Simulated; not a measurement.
# Ge2N: a trial structure relaxed

Where does this trial cell of Ge2N go when cell and atoms are let free?

Program: an electronic-structure code. Level of theory: DFT PBE, scalar-relativistic, plane waves, PAW. These are calculated values, not measurements.

**1. Starting point**

The structure is cubic, space group Fm-3m (No. 225). The conventional cell has a = 6.119 Å, b = 6.119 Å, c = 6.119 Å, α = 90.00°, β = 90.00°, γ = 90.00°. Ge (site symmetry -43m) has 4 N at 2.65 Å in its first shell of neighbours. N (site symmetry m-3m) is surrounded by 8 Ge at 2.65 Å.

Coordinates:

```
CELL_PARAMETERS angstrom
0.00000 3.05939 3.05939
3.05939 0.00000 3.05939
3.05939 3.05939 0.00000
ATOMIC_POSITIONS crystal
Ge 0.25000 0.25000 0.25000
Ge 0.75000 0.75000 0.75000
N 0.00000 0.00000 0.00000
```

Recipe of the guess: random cell by space group and Wyckoff sites (Fm-3m, No. 225). Its size is a rough estimate.

**2. Probe: one point on a coarse mesh**

File input.yaml:

```yaml
crystal:
  lattice:
    - [0.0, 3.05939438, 3.05939438]
    - [3.05939438, 0.0, 3.05939438]
    - [3.05939438, 3.05939438, 0.0]
  atoms:
    - { symbol: Ge, position: [0.25, 0.25, 0.25] }
    - { symbol: Ge, position: [0.75, 0.75, 0.75] }
    - { symbol: "N", position: [0.0, 0.0, 0.0] }
basis:
  ecutwfc: 420
kpoints:
  mp_grid: { grid: [6, 6, 6] }
hamiltonian:
  xc: pbe
scf:
  occupations: { method: gaussian, width: 0.1 }
  lower_state_search: "off"
output:
  forces: true
  stress: true
  eigenvalues: true
```

Command:

```console
$ dft run input.yaml --threads 1 --pin off --max-ram 2560MiB --backend cpu --events-out ev --progress --plain --runs-dir out
```

Standard output (excerpt; [...] marks lines left out):

```text
Warning: RAYON_NUM_THREADS=1 ignored (pool sized by the plan → 1); use --threads N
[...]
Pseudopotentials: kind: paw
Pseudopotential: Ge, paw, valence charge 14, recommended cutoff 420 eV (normal), Ge.paw
Pseudopotential: N, paw, valence charge 5, recommended cutoff 420 eV (normal), N.paw
Functional definition: PBE
[...]
Crystal: 3 atoms, lattice volume = 57.271 Å³
Basis set: ecut = 420 eV, 1139 PW (Γ), exchange–correlation on 60×60×60 points (8 copies of the dense FFT grid, shifted against one another)
Bands: 21, of which v1, the nominal top of the filled ones, is band 17 counted from 1 (16 counted from 0)
Symmetry: 48 space group operations
Space group: Fm-3m (ITA 225), of the structure as read, at distance tolerance 3.9e-5 Å
k-points: 16 of 216
[...]
SCF iter   1: F=—  HF=-8970.061188 eV  |F-HF|=—  |Δ(HF+E_count)|=         —  Δρ=2.67e-3  dr2=5.38e-3  ethr=1.77e-3  ⟨swp⟩=5.1  Hψ=1286  notcnv=0
[...]
SCF iter   7: F=-8970.060563 eV  HF=-8970.060563 eV  |F-HF|=2.11e-9  |Δ(HF+E_count)|=   6.39e-8  Δρ=1.71e-6  dr2=8.33e-10  ethr=1.54e-10  ⟨swp⟩=3.7  Hψ=947  notcnv=0
[...]
SCF converged after 7 iterations
Free energy (F): -8970.060563 eV
[...]
E sigma→0 (E₀):  -8970.056881 eV
Entropy (-TS):   -0.007365 eV (-2.455 meV/atom)
Fermi energy:    7.821037 eV
[...]
--- Forces (eV/Å), atoms counted from 1 ---
  atom   1  Ge    -0.00000000     0.00000000    -0.00000000
  atom   2  Ge    -0.00000000     0.00000000     0.00000000
  atom   3  N     -0.00000000     0.00000000    -0.00000000
[...]
--- Stress (GPa, compression-positive) ---
       -7.524965       0.000000       0.000000
        0.000000      -7.524965       0.000000
       -0.000000       0.000000      -7.524965
  P = ⅓ Tr σ = -7.5250 GPa (-75.250 kbar)
--- Band table (eV; the first three rows and the last of 16) ---
  k-point 0: bands = ["-17.3712", "-17.3712", "-17.3325", "-17.3325", "-17.3325", "-17.2871", "-17.2871", "-17.2871", "-17.2617", "-17.2617", "-6.7550", "-0.4376", "3.6803", "5.3464", "5.3464", "5.3464", "7.2270", "7.2270", "7.2270", "12.2547", "12.2547"]
[...]
```

Run time: 2.2 s. Hardware: 1 thread of Intel Xeon at 2.50GHz (Skylake/Cascade Lake), shared host; peak memory 0.33 GiB.

Read-out: pressure -7.5 GPa, largest force 0.00 eV/Å, gap on this mesh none (metal). A guess like this is first relaxed loosely on the coarse mesh.

**3. A loose first relaxation**

input.yaml: that of step 2 with these lines changed.

```diff
@@ -22 +22,6 @@
   eigenvalues: true
+relax:
+  adjacent_minimum: "off"
+  f_tol: 0.04
+  max_steps: 70
+  cell: { stress_tol: 0.4 }
```

Command:

```console
$ dft run input.yaml --threads 1 --pin off --max-ram 2560MiB --backend cpu --events-out ev --progress --plain --runs-dir out
```

Standard output:

```text
Warning: RAYON_NUM_THREADS=1 ignored (pool sized by the plan → 1); use --threads N
Engine: dft, x86_64-unknown-linux-gnu
[... 4 set-up lines as earlier in the session ...]
  parameter kappa = 0.804
  parameter beta = 0.06672455060314922
  exchange = pbe_x(kappa = kappa, mu = beta*pi^2/3)
  correlation = pbe_c(beta = beta)
Crystal: 3 atoms, lattice volume = 57.271 Å³
Basis set: ecut = 420 eV, 1139 PW (Γ), exchange–correlation on 60×60×60 points (8 copies of the dense FFT grid, shifted against one another)
Bands: 21, of which v1, the nominal top of the filled ones, is band 17 counted from 1 (16 counted from 0)
[... 2 set-up lines as earlier in the session ...]
k-points: 16 of 216
Non-local potential: Ge, projectors of the file, l = 0: 2, l = 1: 2, l = 2: 3, l = 3: 1
Non-local potential: N, projectors of the file, l = 0: 2, l = 1: 2, l = 2: 1
PAW form: soft (Blöchl's): semilocal exchange-correlation on the pseudo side does not see the compensation charge
PAW one-centre angular grid: Ge, 590 points (default); XC on 64 Gauss nodes
PAW one-centre angular grid: N, 110 points (default); XC on 64 Gauss nodes
Initial density: superposition of atomic densities (neutral atoms: chi_scale 0, normalization atom), corrected by the library's trained network
Initial wavefunctions: pseudopotential atomic-orbital guess
Functional: x = pbe(κ = 0.804, μ = 0.2195149727645171), c = pbe(β = 0.06672455060314922)
SCF iter   1: F=—  HF=-8970.061189 eV  |F-HF|=—  |Δ(HF+E_count)|=         —  Δρ=2.67e-3  dr2=5.38e-3  ethr=1.77e-3  ⟨swp⟩=5.1  Hψ=1286  notcnv=0
preconditioner: auto → none  [insulator: Δε(μ)=0.161 eV  Ē_g=19.918 eV  σ=0.100 eV  W_gap=0.69  n_scr=14 (ndim 8)  ℏωp=28.2 eV  f_vac=0.007  D(μ)=1.45/eV (n_scr^D=14)  ε∞_Penn≈3.0]
SCF iter   2: F=—  HF=-8970.060453 eV  |F-HF|=—  |Δ(HF+E_count)|=   7.36e-4  Δρ=1.71e-3  dr2=1.45e-3  ethr=1.63e-5  ⟨swp⟩=2.1  Hψ=697  notcnv=0
SCF iter   3: F=—  HF=-8970.060672 eV  |F-HF|=—  |Δ(HF+E_count)|=   2.20e-4  Δρ=4.64e-4  dr2=1.51e-4  ethr=4.38e-6  ⟨swp⟩=2.0  Hψ=548  notcnv=0
SCF iter   4: F=—  HF=-8970.060579 eV  |F-HF|=—  |Δ(HF+E_count)|=   9.32e-5  Δρ=1.42e-4  dr2=3.75e-6  ethr=4.59e-7  ⟨swp⟩=2.0  Hψ=602  notcnv=0
SCF iter   5: F=—  HF=-8970.060564 eV  |F-HF|=—  |Δ(HF+E_count)|=   1.55e-5  Δρ=4.47e-5  dr2=6.11e-7  ethr=1.14e-8  ⟨swp⟩=2.0  Hψ=601  notcnv=0
SCF iter   6: F=—  HF=-8970.060563 eV  |F-HF|=—  |Δ(HF+E_count)|=   5.48e-7  Δρ=1.36e-5  dr2=5.07e-8  ethr=3.03e-10  ⟨swp⟩=5.1  Hψ=1477  notcnv=0
SCF iter   7: F=-8970.060563 eV  HF=-8970.060563 eV  |F-HF|=2.12e-9  |Δ(HF+E_count)|=   6.38e-8  Δρ=1.71e-6  dr2=8.34e-10  ethr=1.54e-10  ⟨swp⟩=3.9  Hψ=1014  notcnv=0
SCF 1 converged in 7 iterations: F = -8970.060563 eV  dr2 = 8.34e-10
relax step   1: F+E_penalty+E_count = -8970.06056314 eV  Δ(F+E_penalty+E_count) = +0.000e0 eV  max|allowed force component| = 2.467e-17 eV/Å  Δτ_max = 0.0000 Å  P = -7.525 GPa  Ω = 57.271 Å³  (7 SCF iters, dr2 threshold 1.00e-7 eV, accepted)
Crystal: 3 atoms, lattice volume = 49.297 Å³
Basis set: ecut = 420 eV, 941 PW (Γ), exchange–correlation on 60×60×60 points (8 copies of the dense FFT grid, shifted against one another)
Initial density: handed on by an earlier stage of this run
Initial wavefunctions: those handed on with the density
iter 1 solved again at ethr=4.63e-5 eV; its pass at ethr=3.10e-3 eV (dr2=1.53e-2 eV) is discarded
SCF iter   1: F=—  HF=-8970.250303 eV  |F-HF|=—  |Δ(HF+E_count)|=         —  Δρ=5.29e-3  dr2=1.54e-2  ethr=4.63e-5  ⟨swp⟩=1.0  Hψ=1760  notcnv=0
preconditioner: auto → none  [insulator: Δε(μ)=0.107 eV  Ē_g=20.439 eV  σ=0.100 eV  W_gap=0.53  n_scr=14 (ndim 8)  ℏωp=30.4 eV  f_vac=0.002  D(μ)=3.75/eV (n_scr^D=50)  ε∞_Penn≈3.2]
SCF iter   2: F=—  HF=-8970.248689 eV  |F-HF|=—  |Δ(HF+E_count)|=   1.61e-3  Δρ=1.92e-3  dr2=2.15e-3  ethr=4.63e-5  ⟨swp⟩=1.1  Hψ=339  notcnv=0
SCF iter   3: F=—  HF=-8970.248612 eV  |F-HF|=—  |Δ(HF+E_count)|=   7.71e-5  Δρ=2.68e-4  dr2=1.42e-5  ethr=6.52e-6  ⟨swp⟩=2.0  Hψ=384  notcnv=0
SCF iter   4: F=—  HF=-8970.248625 eV  |F-HF|=—  |Δ(HF+E_count)|=   1.26e-5  Δρ=9.94e-5  dr2=2.35e-6  ethr=4.30e-8  ⟨swp⟩=2.1  Hψ=597  notcnv=0
iter 5 did not close the SCF: its close was put off for the readings that it lacked (scf_convergence_deferred on its scf_iter line)
SCF iter   5: F=-8970.248628 eV  HF=-8970.248628 eV  |F-HF|=1.65e-8  |Δ(HF+E_count)|=   3.29e-6  Δρ=1.30e-5  dr2=5.71e-8  ethr=7.13e-9  ⟨swp⟩=2.8  Hψ=614  notcnv=0
SCF iter   6: F=-8970.248628 eV  HF=-8970.248628 eV  |F-HF|=3.69e-10  |Δ(HF+E_count)|=   4.92e-8  Δρ=1.46e-6  dr2=6.28e-10  ethr=1.73e-10  ⟨swp⟩=1.6  Hψ=867  notcnv=0
SCF 2 converged in 6 iterations: F = -8970.248628 eV  dr2 = 6.28e-10
relax step   2: F+E_penalty+E_count = -8970.24862819 eV  Δ(F+E_penalty+E_count) = -1.881e-1 eV  max|allowed force component| = 3.886e-16 eV/Å  Δτ_max = 0.0000 Å  P = +1.087 GPa  Ω = 49.297 Å³  energy of the carried Pulay correction = +9.665e-3 eV  (6 SCF iters, dr2 threshold 3.00e-7 eV, accepted)
Crystal: 3 atoms, lattice volume = 50.178 Å³
iter 1 solved again at ethr=3.65e-7 eV; its pass at ethr=3.10e-3 eV (dr2=1.20e-4 eV) is discarded
SCF iter   1: F=—  HF=-8970.250228 eV  |F-HF|=—  |Δ(HF+E_count)|=         —  Δρ=4.64e-4  dr2=1.01e-4  ethr=3.65e-7  ⟨swp⟩=1.8  Hψ=1738  notcnv=0
preconditioner: auto → Kerker (q_TF=auto, 2.544 Å⁻¹)  [metal: Δε(μ)=0.094 eV  Ē_g=20.374 eV  σ=0.100 eV  W_gap=0.46  n_scr=14 (ndim 8)  ℏωp=30.1 eV  f_vac=0.005  D(μ)=3.57/eV (n_scr^D=50)]
SCF iter   2: F=—  HF=-8970.250234 eV  |F-HF|=—  |Δ(HF+E_count)|=   6.58e-6  Δρ=2.33e-4  dr2=2.50e-5  ethr=3.07e-7  ⟨swp⟩=1.0  Hψ=336  notcnv=0
SCF iter   3: F=—  HF=-8970.250238 eV  |F-HF|=—  |Δ(HF+E_count)|=   3.47e-6  Δρ=4.05e-5  dr2=6.08e-7  ethr=7.58e-8  ⟨swp⟩=2.0  Hψ=428  notcnv=0
iter 4 did not close the SCF: its close was put off for the readings that it lacked (scf_convergence_deferred on its scf_iter line)
SCF iter   4: F=-8970.250238 eV  HF=-8970.250238 eV  |F-HF|=8.81e-8  |Δ(HF+E_count)|=   3.62e-7  Δρ=1.50e-5  dr2=8.09e-8  ethr=1.84e-9  ⟨swp⟩=2.0  Hψ=602  notcnv=0
iter 5 did not close the SCF: its close was put off for the readings that it lacked (scf_convergence_deferred on its scf_iter line)
SCF iter   5: F=-8970.250238 eV  HF=-8970.250238 eV  |F-HF|=2.12e-9  |Δ(HF+E_count)|=   1.48e-8  Δρ=3.80e-6  dr2=1.04e-8  ethr=2.45e-10  ⟨swp⟩=2.0  Hψ=596  notcnv=0
SCF iter   6: F=-8970.250238 eV  HF=-8970.250238 eV  |F-HF|=1.07e-10  |Δ(HF+E_count)|=  2.55e-10  Δρ=1.57e-6  dr2=1.80e-9  ethr=3.15e-11  ⟨swp⟩=1.0  Hψ=989  notcnv=0
SCF 3 converged in 6 iterations: F = -8970.250238 eV  dr2 = 1.80e-9
relax step   3: F+E_penalty+E_count = -8970.25023803 eV  Δ(F+E_penalty+E_count) = -1.610e-3 eV  max|allowed force component| = 3.176e-16 eV/Å  Δτ_max = 0.0000 Å  P = -0.075 GPa  Ω = 50.178 Å³  energy of the carried Pulay correction = +8.526e-3 eV  (6 SCF iters, dr2 threshold 3.00e-7 eV, accepted)
Initial wavefunctions: pseudopotential atomic-orbital guess (no wavefunctions were taken with the density)
iter 1 solved again at ethr=2.98e-8 eV; its pass at ethr=3.10e-3 eV (dr2=9.82e-6 eV) is discarded
SCF iter   1: F=—  HF=-8970.245345 eV  |F-HF|=—  |Δ(HF+E_count)|=         —  Δρ=3.00e-4  dr2=8.74e-6  ethr=2.98e-8  ⟨swp⟩=3.0  Hψ=2185  notcnv=0
preconditioner: auto → Kerker (q_TF=auto, 2.544 Å⁻¹)  [metal: Δε(μ)=0.094 eV  Ē_g=20.373 eV  σ=0.100 eV  W_gap=0.46  n_scr=14 (ndim 8)  ℏωp=30.1 eV  f_vac=0.003  D(μ)=3.55/eV (n_scr^D=50)]
SCF iter   2: F=—  HF=-8970.245365 eV  |F-HF|=—  |Δ(HF+E_count)|=   1.97e-5  Δρ=1.66e-4  dr2=2.70e-6  ethr=2.65e-8  ⟨swp⟩=2.0  Hψ=586  notcnv=0
SCF iter   3: F=—  HF=-8970.245374 eV  |F-HF|=—  |Δ(HF+E_count)|=   9.16e-6  Δρ=4.38e-5  dr2=1.80e-7  ethr=8.18e-9  ⟨swp⟩=2.0  Hψ=440  notcnv=0
SCF iter   4: F=—  HF=-8970.245374 eV  |F-HF|=—  |Δ(HF+E_count)|=   3.84e-7  Δρ=9.42e-6  dr2=2.56e-8  ethr=5.45e-10  ⟨swp⟩=2.0  Hψ=603  notcnv=0
iter 5 did not close the SCF: its close was put off for the readings that it lacked (scf_convergence_deferred on its scf_iter line)
SCF iter   5: F=-8970.245374 eV  HF=-8970.245374 eV  |F-HF|=1.56e-10  |Δ(HF+E_count)|=   1.54e-9  Δρ=1.31e-6  dr2=7.65e-10  ethr=7.77e-11  ⟨swp⟩=2.1  Hψ=597  notcnv=0
SCF iter   6: F=-8970.245374 eV  HF=-8970.245374 eV  |F-HF|=3.64e-12  |Δ(HF+E_count)|=  1.35e-10  Δρ=1.70e-7  dr2=9.98e-12  ethr=2.32e-12  ⟨swp⟩=1.8  Hψ=1020  notcnv=0
SCF 4 converged in 6 iterations: F = -8970.245374 eV  dr2 = 9.98e-12
relax step   4: F+E_penalty+E_count = -8970.24537443 eV  Δ(F+E_penalty+E_count) = +4.864e-3 eV  max|allowed force component| = 3.886e-16 eV/Å  Δτ_max = 0.0000 Å  P = -0.218 GPa  Ω = 50.178 Å³  stress off target by 2.18e-1 GPa  SCF on the basis re-selected at this cell (its energy is not comparable with the rows above)  (6 SCF iters)
basis re-selected at this cell: Δ(F+E_penalty+E_count) = +4.864e-3 eV, ΔP = -0.144 GPa vs the last step (what re-selecting the basis moved, of the pressure what is left beyond the Pulay correction that the steps carried, after the strain that the cell walked since its last selection, with what the two solves' SCF thresholds leave and, on support functions, any second-order correction that the steps lacked; it is no measure of the basis error at this ecutwfc). This SCF's stress stands 2.18e-1 GPa from its target on what of the cell is left free (relax.cell.stress_tol is 4.00e-1 GPa) and its largest allowed force component is 3.89e-16 eV/Å (relax.f_tol is 4.00e-2 eV/Å): within both
SCF converged after 6 iterations
Free energy (F): -8970.245374 eV
Harris-Foulkes:  -8970.245374 eV  (|F-HF|=3.64e-12)
Internal energy: -8970.227625 eV  (E = F + TS)
E sigma→0 (E₀):  -8970.236500 eV
Entropy (-TS):   -0.017750 eV (-5.917 meV/atom)
Fermi energy:    9.668119 eV
--- Per-component energies (eV) ---
  E_band       = -269.273310
  E_kinetic    = 341.251387
  E_local      = -4679.675027  (includes V_loc(G=0)·N_el)
  E_nonlocal   = 873.990193
  E_hartree    = 2009.890861
  E_xc         = -209.015824
  E_vxc        = -202.111201  (∫ρ·V_xc dr)
  E_paw        = -4154.218339  (= ΣΔE_a)
  E_vpaw       = -622.511238  (= ΣTr[D̂ρ^β])
  E_aug_tail   = 0.000815  (compensation charges beyond the density's cutoff)
  E_ewald      = -3152.451692
  E_smearing   = -0.017750  (= −TS)
  E_closure    = 0.000000  (closes the sum)
  Σ components = -8970.245374   (vs F -8970.245374, Δ=0.00e0)
--- Forces (eV/Å), atoms counted from 1 ---
  atom   1  Ge    -0.00000000    -0.00000000    -0.00000000
  atom   2  Ge     0.00000000     0.00000000     0.00000000
  atom   3  N     -0.00000000    -0.00000000     0.00000000
  max |Σ_I F_I| component: 2.78e-17 eV/Å
--- Stress (GPa, compression-positive) ---
       -0.218375      -0.000000      -0.000000
       -0.000000      -0.218375      -0.000000
       -0.000000      -0.000000      -0.218375
  P = ⅓ Tr σ = -0.2184 GPa (-2.184 kbar)
--- Band table (eV; the first three rows and the last of 16) ---
  k-point 0: bands = ["-15.6626", "-15.6626", "-15.6080", "-15.6080", "-15.6080", "-15.5355", "-15.5355", "-15.5355", "-15.4965", "-15.4965", "-5.9945", "1.3832", "6.2075", "6.5906", "6.5906", "6.5906", "8.8082", "8.8082", "8.8082", "14.3987", "14.3987"]
  k-point 1: bands = ["-15.6518", "-15.6518", "-15.6040", "-15.6025", "-15.6025", "-15.5401", "-15.5397", "-15.5397", "-15.5079", "-15.5079", "-5.7733", "1.0454", "4.5381", "6.2822", "6.2822", "7.0934", "9.2759", "9.2759", "10.6191", "13.5246", "13.5246"]
  k-point 2: bands = ["-15.6220", "-15.6220", "-15.5918", "-15.5879", "-15.5879", "-15.5535", "-15.5515", "-15.5515", "-15.5387", "-15.5387", "-5.2304", "0.2328", "2.8446", "5.8851", "5.8851", "8.5019", "9.7400", "9.7400", "11.3950", "13.1271", "13.1271"]
  k-point 15: bands = ["-15.6390", "-15.6149", "-15.6077", "-15.5812", "-15.5676", "-15.5652", "-15.5562", "-15.5510", "-15.5405", "-15.5191", "-4.4712", "0.0146", "1.3604", "3.8119", "6.6658", "7.6615", "9.1868", "10.4874", "12.2667", "13.7311", "16.2881"]
--- Relaxed structure (3 steps of the walk, 3 accepted, 1 SCFs on fresh bases) ---
  F+E_penalty+E_count = -8970.24537443 eV   max|allowed force component| = 3.886e-16 eV/Å   (the final SCF, on the basis selected at the relaxed cell)
  cell:  # Å, volume = 50.1780 Å³
    - [6.114446439474709e-34, 2.927483476197804, 2.927483476197804]
    - [2.927483476197804, 7.643058049343382e-34, 2.927483476197804]
    - [2.927483476197804, 2.927483476197804, 1.3757504488818092e-33]
  atoms:
    - { symbol: Ge, position: [0.25, 0.25, 0.25] }
    - { symbol: Ge, position: [0.7499999999999999, 0.7499999999999999, 0.7499999999999999] }
    - { symbol: N, position: [4.7067060254815063e-33, -3.416203430652973e-33, -2.3753204095531294e-33] }
```

Wall time 8.8 s (1 thread of Intel Xeon at 2.50GHz (Skylake/Cascade Lake), shared host); peak memory 0.34 GiB.

Step by step:

| step | energy from step 1 (eV/cell) | largest force component (eV/Å) | pressure (GPa) | volume (Å³) |
| --- | --- | --- | --- | --- |
| 1 | 0.0000 | 0.0000 | -7.52 | 57.27 |
| 2 | -0.1881 | 0.0000 | 1.09 | 49.30 |
| 3 | -0.1897 | 0.0000 | -0.07 | 50.18 |
| 4 | -0.1848 | 0.0000 | -0.22 | 50.18 |

Step 1 is the start. Step 4 repeats the geometry before it on a plane-wave basis chosen anew for that cell, so its energy need not be comparable with the rows above.

Lengths and angles in the start's conventional setting:

|  | before | after | change |
| --- | --- | --- | --- |
| a (Å) | 6.119 | 5.855 | -4.3 % |
| b (Å) | 6.119 | 5.855 | -4.3 % |
| c (Å) | 6.119 | 5.855 | -4.3 % |
| volume (Å³/atom) | 19.09 | 16.73 | -12.4 % |
| shortest distance (Å) | 2.650 | 2.535 | -4.3 % |
| space group (0.01 Å) | Fm-3m | Fm-3m | same |

The run keeps the 48 symmetry operations of the start, so it could not have lowered the symmetry.

(Continued in part 2 of 2.)
